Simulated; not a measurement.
# BiSbAu3: a trial structure relaxed, part 2 of 2

Aim: relax BiSbAu3 from this start, cubic perovskite type (Pm-3m, No. 221), and see where it ends.

DFT PBE, scalar-relativistic, plane waves, PAW. Earlier steps stand in the parts before.

## 4. The relaxation

input.yaml

```yaml
crystal:
  lattice:
    - [5.2390602206, 0.0, 0.0]
    - [0.0, 5.2390602206, 0.0]
    - [0.0, 0.0, 5.2390602206]
  atoms:
    - { symbol: Sb, position: [0.5, 0.5, 0.5] }
    - { symbol: Bi, position: [0.0, 0.0, 0.0] }
    - { symbol: Au, position: [0.0, 0.5, 0.5] }
    - { symbol: Au, position: [0.5, 0.0, 0.5] }
    - { symbol: Au, position: [0.5, 0.5, 0.0] }
basis:
  ecutwfc: 420
kpoints:
  mp_grid: { grid: [8, 8, 8] }
hamiltonian:
  xc: pbe
scf:
  occupations: { method: gaussian, width: 0.1 }
output:
  forces: true
  stress: true
  eigenvalues: true
relax:
  adjacent_minimum: "off"
  f_tol: 0.01
  max_steps: 80
  cell: { stress_tol: 0.05 }
```

Launch:

```sh
$ dft run input.yaml --threads 1 --pin off --max-ram 2560MiB --backend cpu --events-out ev --progress --plain --runs-dir out
```

Standard output (excerpt; [...] marks lines left out):

```text
Warning: RAYON_NUM_THREADS=1 ignored (pool sized by the plan → 1); use --threads N
[...]
Pseudopotentials: kind: paw
Pseudopotential: Sb, paw, valence charge 15, recommended cutoff 420 eV (normal), Sb.paw
Pseudopotential: Bi, paw, valence charge 15, recommended cutoff 420 eV (normal), Bi.paw
Pseudopotential: Au, paw, valence charge 19, recommended cutoff 420 eV (normal), Au.paw
Functional definition: PBE
[...]
Crystal: 5 atoms, lattice volume = 143.800 Å³
Basis set: ecut = 420 eV, 2801 PW (Γ), exchange–correlation on 72×72×72 points (8 copies of the dense FFT grid, shifted against one another)
Bands: 53, of which v1, the nominal top of the filled ones, is band 44 counted from 1 (43 counted from 0)
Symmetry: 48 space group operations
Space group: Pm-3m (ITA 221), of the structure as read, at distance tolerance 5.2e-5 Å
k-points: 35 of 512
[...]
--- Stress (GPa, compression-positive) ---
       -0.002233      -0.000000      -0.000000
       -0.000000      -0.002233      -0.000000
       -0.000000      -0.000000      -0.002233
  P = ⅓ Tr σ = -0.0022 GPa (-0.022 kbar)
--- Band table (eV; the first three rows and the last of 35) ---
[...]
--- Relaxed structure (3 steps of the walk, 3 accepted, 1 SCFs on fresh bases) ---
  F+E_penalty+E_count = -58326.56034274 eV   max|allowed force component| = 2.256e-29 eV/Å   (the final SCF, on the basis selected at the relaxed cell)
  cell:  # Å, volume = 142.3778 Å³
    - [5.221726454431811, -4.172848212839011e-34, 2.5679065925163143e-34]
    - [-4.172848212839011e-34, 5.221726454431811, 0.0]
    - [2.5679065925163143e-34, 0.0, 5.221726454431811]
  atoms:
    - { symbol: Sb, position: [0.5, 0.5, 0.5] }
    - { symbol: Bi, position: [2.7570735919048547e-36, 4.978049541895282e-37, 6.126830204980937e-37] }
    - { symbol: Au, position: [2.757073592228053e-36, 0.5, 0.5] }
    - { symbol: Au, position: [0.5, -2.6804882148881596e-37, 0.5] }
    - { symbol: Au, position: [0.5, 0.5, 1.3785367961708656e-36] }
```

Run time: 87 s. Hardware: 1 thread of AMD EPYC (Zen 3), shared host; peak memory 0.56 GiB.

Relaxation path:

```
step  energy from step 1 (eV/cell)  largest force component (eV/Å)  pressure (GPa)  volume (Å³)
   1                        0.0000                          0.0000           -0.55       143.80
   2                       -0.0028                          0.0000            0.18       141.92
   3                       -0.0029                          0.0000            0.00       142.38
   4                       -0.0025                          0.0000            0.00       142.38
```

Step 1 is the start. Step 4 repeats the geometry before it on a plane-wave basis chosen anew for that cell, so its energy need not be comparable with the rows above.

|  | before | after | change |
| --- | --- | --- | --- |
| a (Å) | 5.239 | 5.222 | -0.3 % |
| b (Å) | 5.239 | 5.222 | -0.3 % |
| c (Å) | 5.239 | 5.222 | -0.3 % |
| volume (Å³/atom) | 28.76 | 28.48 | -1.0 % |
| shortest distance (Å) | 2.620 | 2.611 | -0.3 % |
| space group (0.01 Å) | Pm-3m | Pm-3m | same |

Forces and stress were held to the start's 48 operations: a distortion of lower symmetry was not tested.

## 5. Results

The summary covers parts 1 to 2. Changes of volume or cell count from the first structure of part 1.

Formation energies count from the elements, computed with the same settings in runs not shown here.

```
                          quantity                                                                      value
                              cell  a = 5.222 Å, b = 5.222 Å, c = 5.222 Å, α = 90.00°, β = 90.00°, γ = 90.00°
                       space group                                                            Pm-3m (No. 221)
                            volume                                                              28.48 Å³/atom
                   gap on the mesh                                                               none (metal)
formation energy from the elements                                                             +0.494 eV/atom
```

**Reading.** The space group stayed Pm-3m, and from the first guess the volume went from 21.59 to 28.48 Å³/atom. The formation energy of +0.49 eV/atom is positive, so the elements lie lower than this structure; another structure of the compound can lie lower. Spin-orbit coupling is left out for Au, Bi, Sb.
